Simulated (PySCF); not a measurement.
# C₃H₅NSi: core binding energies at several levels of theory, part 4 of 4

PySCF 2.14.0. Atoms count from 0. Earlier steps stand in the parts before.

### 10 Core-electron binding energies: SCAN, non-relativistic

The job: settings as JSON, then the geometry in Å.

```
{"job": {"kind": "xps", "x2c": false}, "charge": 0, "multiplicity": 1}
C      2.215474    -0.971579    -0.088157
C      1.408537    -0.059725    -0.112485
Si     0.100404     1.236143    -0.136811
N     -1.499078     0.552933     0.065513
C     -1.765718    -0.671346     0.214667
H      2.938087    -1.768936    -0.066915
H      0.336117     2.196269     0.975057
H      0.136450     1.947575    -1.442758
H     -1.005420    -1.481487     0.233587
H     -2.814407    -1.001104     0.337094
```

With the program's defaults for keys left out, this is: delta-SCF UKS SCAN, pcX-2 on the ionised atom, pcseg-1 elsewhere, non-relativistic.

The log of the run:

```text
ground state, core basis on atom 0 (C), 130 functions
  cycle   1  E = -461.30603424  |g| = 5.28e-01
  cycle   2  E = -461.17241673  |g| = 8.73e-01
  cycle   3  E = -461.35651248  |g| = 2.71e-01
  cycle   4  E = -461.37511889  |g| = 5.71e-02
  cycle   5  E = -461.37527407  |g| = 5.34e-02
  cycle   6  E = -461.37601896  |g| = 7.51e-03
  cycle   7  E = -461.37603229  |g| = 1.77e-03
  cycle   8  E = -461.37603422  |g| = 7.54e-04
  cycle   9  E = -461.37603534  |g| = 1.90e-04
  E(ground) = -461.41659096 Eh
hole in C 1s of atom 0
  cycle   1  E = -450.11892099  |g| = 1.50e+00
  cycle   2  E = -446.33575108  |g| = 2.61e+00
  cycle   3  E = -450.10156855  |g| = 1.02e+00
  cycle   4  E = -450.44910677  |g| = 7.16e-01
  cycle   5  E = -450.66048051  |g| = 2.75e-01
  cycle   6  E = -450.69633010  |g| = 7.49e-02
  cycle   7  E = -450.69906649  |g| = 3.92e-02
  cycle   8  E = -450.69980184  |g| = 2.27e-02
  cycle   9  E = -450.70020796  |g| = 8.21e-03
  cycle  10  E = -450.70038610  |g| = 5.48e-03
  cycle  11  E = -450.70046703  |g| = 2.38e-03
  cycle  12  E = -450.70047946  |g| = 1.01e-03
  cycle  13  E = -450.70048138  |g| = 3.83e-04
  E(ion) = -450.73968077 Eh   <S^2> = 0.8541   hole on atom = 1.000   binding energy = 290.534 eV
ground state, core basis on atom 1 (C), 130 functions
  cycle   1  E = -461.37672475  |g| = 5.15e-02
  cycle   2  E = -461.37443356  |g| = 9.88e-02
  cycle   3  E = -461.37682108  |g| = 2.75e-02
  cycle   4  E = -461.37702826  |g| = 4.77e-03
  cycle   5  E = -461.37703264  |g| = 2.15e-03
  cycle   6  E = -461.37703493  |g| = 4.21e-04
  E(ground) = -461.41745292 Eh
hole in C 1s of atom 1
  cycle   1  E = -450.13589459  |g| = 1.50e+00
  cycle   2  E = -447.79035516  |g| = 2.30e+00
  cycle   3  E = -450.29301716  |g| = 8.46e-01
  cycle   4  E = -450.49302165  |g| = 6.73e-01
  cycle   5  E = -450.68263349  |g| = 2.32e-01
  cycle   6  E = -450.70751659  |g| = 6.80e-02
  cycle   7  E = -450.71043452  |g| = 2.40e-02
  cycle   8  E = -450.71084385  |g| = 2.05e-02
  cycle   9  E = -450.71125608  |g| = 8.85e-03
  cycle  10  E = -450.71148843  |g| = 5.82e-03
  cycle  11  E = -450.71155986  |g| = 2.31e-03
  cycle  12  E = -450.71157079  |g| = 7.41e-04
  cycle  13  E = -450.71157037  |g| = 2.77e-04
  E(ion) = -450.75050355 Eh   <S^2> = 0.8637   hole on atom = 1.000   binding energy = 290.262 eV
ground state, core basis on atom 2 (Si), 141 functions
  cycle   1  E = -461.41363148  |g| = 3.97e-02
  cycle   2  E = -461.41187069  |g| = 8.66e-02
  cycle   3  E = -461.41384280  |g| = 1.92e-02
  cycle   4  E = -461.41393424  |g| = 5.08e-03
  cycle   5  E = -461.41393666  |g| = 3.37e-03
  cycle   6  E = -461.41393825  |g| = 4.12e-04
  E(ground) = -461.41319318 Eh
hole in Si 1s of atom 2
  cycle   1  E = -392.63471491  |g| = 4.32e+00
  cycle   2  E = -392.33140765  |g| = 2.28e+00
  cycle   3  E = -392.42029269  |g| = 1.42e+00
  cycle   4  E = -393.39265107  |g| = 7.25e-01
  cycle   5  E = -393.64532973  |g| = 2.68e-01
  cycle   6  E = -393.68104529  |g| = 7.09e-02
  cycle   7  E = -393.68356340  |g| = 2.51e-02
  cycle   8  E = -393.68392699  |g| = 7.93e-03
  cycle   9  E = -393.68396532  |g| = 2.39e-03
  cycle  10  E = -393.68396750  |g| = 1.86e-03
  cycle  11  E = -393.68396846  |g| = 4.29e-04
  E(ion) = -393.69022055 Eh   <S^2> = 0.7523   hole on atom = 1.000   binding energy = 1842.836 eV
hole in Si 2p of atom 2
  cycle   1  E = -457.12666208  |g| = 1.23e+00
  cycle   2  E = -456.64497516  |g| = 1.33e+00
  cycle   3  E = -457.09702697  |g| = 7.78e-01
  cycle   4  E = -457.41612786  |g| = 2.56e-01
  cycle   5  E = -457.44480903  |g| = 9.54e-02
  cycle   6  E = -457.44937173  |g| = 2.93e-02
  cycle   7  E = -457.44973294  |g| = 1.63e-02
  cycle   8  E = -457.44984928  |g| = 5.45e-03
  cycle   9  E = -457.44986288  |g| = 1.75e-03
  cycle  10  E = -457.44986404  |g| = 4.80e-04
  E(ion) = -457.46036720 Eh   <S^2> = 0.7516   hole on atom = 1.003   binding energy = 107.562 eV
  2p3/2 = 107.326 eV   2p1/2 = 107.943 eV
ground state, core basis on atom 3 (N), 130 functions
  cycle   1  E = -461.38764482  |g| = 5.20e-02
  cycle   2  E = -461.38740742  |g| = 4.25e-02
  cycle   3  E = -461.38743181  |g| = 4.03e-02
  cycle   4  E = -461.38779314  |g| = 5.73e-03
  cycle   5  E = -461.38780343  |g| = 1.24e-03
  cycle   6  E = -461.38780390  |g| = 7.43e-04
  cycle   7  E = -461.38780226  |g| = 1.35e-04
  E(ground) = -461.42604788 Eh
hole in N 1s of atom 3
  cycle   1  E = -445.81191812  |g| = 1.86e+00
  cycle   2  E = -443.34322800  |g| = 2.49e+00
  cycle   3  E = -444.94038051  |g| = 1.49e+00
  cycle   4  E = -446.51442113  |g| = 1.75e-01
  cycle   5  E = -446.48410088  |g| = 2.88e-01
  cycle   6  E = -446.52510933  |g| = 8.66e-02
  cycle   7  E = -446.52872175  |g| = 3.33e-02
  cycle   8  E = -446.52927969  |g| = 1.02e-02
  cycle   9  E = -446.52934321  |g| = 3.02e-03
  cycle  10  E = -446.52935576  |g| = 1.31e-03
  cycle  11  E = -446.52935815  |g| = 4.53e-04
  E(ion) = -446.56661135 Eh   <S^2> = 0.7840   hole on atom = 1.000   binding energy = 404.346 eV
ground state, core basis on atom 4 (C), 130 functions
  cycle   1  E = -461.37498815  |g| = 3.90e-02
  cycle   2  E = -461.37496514  |g| = 1.60e-02
  cycle   3  E = -461.37486872  |g| = 2.48e-02
  cycle   4  E = -461.37501532  |g| = 7.85e-03
  cycle   5  E = -461.37503287  |g| = 1.15e-03
  cycle   6  E = -461.37503372  |g| = 6.86e-04
  cycle   7  E = -461.37503273  |g| = 5.83e-05
  E(ground) = -461.41457900 Eh
hole in C 1s of atom 4
  cycle   1  E = -450.07095407  |g| = 1.49e+00
  cycle   2  E = -447.81071730  |g| = 2.27e+00
  cycle   3  E = -448.98427825  |g| = 1.54e+00
  cycle   4  E = -450.54828252  |g| = 4.51e-01
  cycle   5  E = -450.56217581  |g| = 4.11e-01
  cycle   6  E = -450.63430045  |g| = 1.18e-01
  cycle   7  E = -450.64046526  |g| = 5.60e-02
  cycle   8  E = -450.64212120  |g| = 1.64e-02
  cycle   9  E = -450.64239518  |g| = 8.41e-03
  cycle  10  E = -450.64254378  |g| = 6.24e-03
  cycle  11  E = -450.64264701  |g| = 3.50e-03
  cycle  12  E = -450.64269754  |g| = 1.43e-03
  cycle  13  E = -450.64269945  |g| = 6.26e-04
  cycle  14  E = -450.64270017  |g| = 3.14e-04
  E(ion) = -450.68062734 Eh   <S^2> = 0.8420   hole on atom = 1.000   binding energy = 292.086 eV
```

Wall time 26 s (1 thread of Arm Neoverse V2, shared host); peak memory 0.51 GiB.

Binding energies by hole, beside the orbital energy of the ground state; the difference holds orbital relaxation and, for a density functional, its self-interaction error:

| hole | stands for | environment | ΔSCF (eV; 2p as the shell's mean) | −ε (eV) | ⟨S²⟩ |
| --- | --- | --- | --- | --- | --- |
| C1s on C0 | C0 | terminal alkyne carbon | 290.53 (doubtful) | 274.0 | 0.854 |
| C1s on C1 | C1 | alkyne carbon | 290.26 (doubtful) | 273.5 | 0.864 |
| Si1s on Si2 | Si2 | silicon bonded to C, N, 2 H | 1842.84 | 1789.8 | 0.752 |
| Si2p on Si2 | Si2 | silicon bonded to C, N, 2 H | 107.53 | 96.7 | 0.752 |
| N1s on N3 | N3 | imine nitrogen | 404.35 | 385.7 | 0.784 |
| C1s on C4 | C4 | C=N carbon | 292.09 | 275.3 | 0.842 |

Doubtful: the ion did not converge, its hole moved, or its ⟨S²⟩ is well above 0.75. Rows just under that mark are hardly safer.

With the spin-orbit splitting: Si2 2p3/2 107.33, 2p1/2 107.94 eV. The table gives each 2p level as the mean over the whole 2p shell (two parts 2p3/2, one part 2p1/2), which differs a little from the single hole in the log.

### 11 Summary of results

What follows sums up all 4 parts.

| quantity | value |
| --- | --- |
| point group | Cs |
| rotational constants (main isotopes) | 6.98, 2.84, 2.07 GHz |
| Si1s binding energies, SCAN/pcX-2 | Si2 1847.19 eV |
| Si2p binding energies, SCAN/pcX-2 | Si2 107.49 eV |
| N1s binding energies, SCAN/pcX-2 | N3 404.56 eV |
| C1s binding energies, SCAN/pcX-2 (standing for 1 of 3 atoms) | C4 292.19 eV |
| C1s binding energies, B3LYP/pcX-2 | C4 292.35, C0 290.84, C1 290.52 eV |
| Si1s binding energies, B3LYP/pcX-2 | Si2 1845.88 eV |
| Si2p binding energies, B3LYP/pcX-2 | Si2 107.51 eV |
| N1s binding energies, B3LYP/pcX-2 | N3 404.49 eV |
| C1s binding energies, PBE0/pcX-2 | C4 291.77, C0 290.30, C1 290.02 eV |
| Si1s binding energies, PBE0/pcX-2 | Si2 1845.02 eV |
| Si2p binding energies, PBE0/pcX-2 | Si2 107.16 eV |
| N1s binding energies, PBE0/pcX-2 | N3 404.03 eV |
| C1s binding energies, PBE/pcX-2 | C4 291.26, C0 289.79, C1 289.55 eV |
| Si1s binding energies, PBE/pcX-2 | Si2 1843.82 eV |
| Si2p binding energies, PBE/pcX-2 | Si2 106.80 eV |
| N1s binding energies, PBE/pcX-2 | N3 403.74 eV |
| Si1s binding energies, HF/pcX-2 | Si2 1848.20 eV |
| Si2p binding energies, HF/pcX-2 | Si2 107.03 eV |
| N1s binding energies, HF/pcX-2 | N3 403.86 eV |
| C1s binding energies, SCAN/pcX-1 (standing for 2 of 3 atoms) | C4 292.21, C0 290.69 eV |
| Si1s binding energies, SCAN/pcX-1 | Si2 1847.31 eV |
| Si2p binding energies, SCAN/pcX-1 | Si2 107.73 eV |
| N1s binding energies, SCAN/pcX-1 | N3 404.59 eV |
| C1s binding energies, SCAN/def2-TZVP (standing for 2 of 3 atoms) | C4 292.60, C0 291.08 eV |
| Si1s binding energies, SCAN/def2-TZVP | Si2 1851.03 eV |
| Si2p binding energies, SCAN/def2-TZVP | Si2 107.75 eV |
| N1s binding energies, SCAN/def2-TZVP | N3 405.14 eV |
| Si1s binding energies, SCAN/pcX-2, non-relativistic | Si2 1842.84 eV |
| Si2p binding energies, SCAN/pcX-2, non-relativistic | Si2 107.53 eV |
| N1s binding energies, SCAN/pcX-2, non-relativistic | N3 404.35 eV |
| C1s binding energies, SCAN/pcX-2, non-relativistic (standing for 1 of 3 atoms) | C4 292.09 eV |

What this shows: Single values in the summary come from the first sound run of each kind (SCAN/pcX-2), which need not be the best level. The start of the PBE0/def2-SVP relaxation was shaken at random by about 0.01 Å, so part of the energy gained, and of the first lengths quoted, undoes that. The optimisation took 6 steps and gained 0.234 eV; among the close pairs (by a distance rule), Si2–N3 changed most, from 1.677 to 1.751 Å. At B3LYP/pcX-2: C4 (C=N carbon) binds its C1s electron 1.83 eV more tightly than C1 (alkyne carbon). At PBE0/pcX-2: The C1s levels kept as sound span 1.75 eV, from C1 (alkyne carbon) up to C4 (C=N carbon). At PBE/pcX-2: C4 (C=N carbon) binds its C1s electron 1.71 eV more tightly than C1 (alkyne carbon). At SCAN/pcX-1: The C1s levels kept as sound span 1.52 eV, from C0 (terminal alkyne carbon) up to C4 (C=N carbon). Only 2 of the 3 C atoms are covered by sound results. At SCAN/def2-TZVP: C4 (C=N carbon) binds its C1s electron 1.52 eV more tightly than C0 (terminal alkyne carbon).
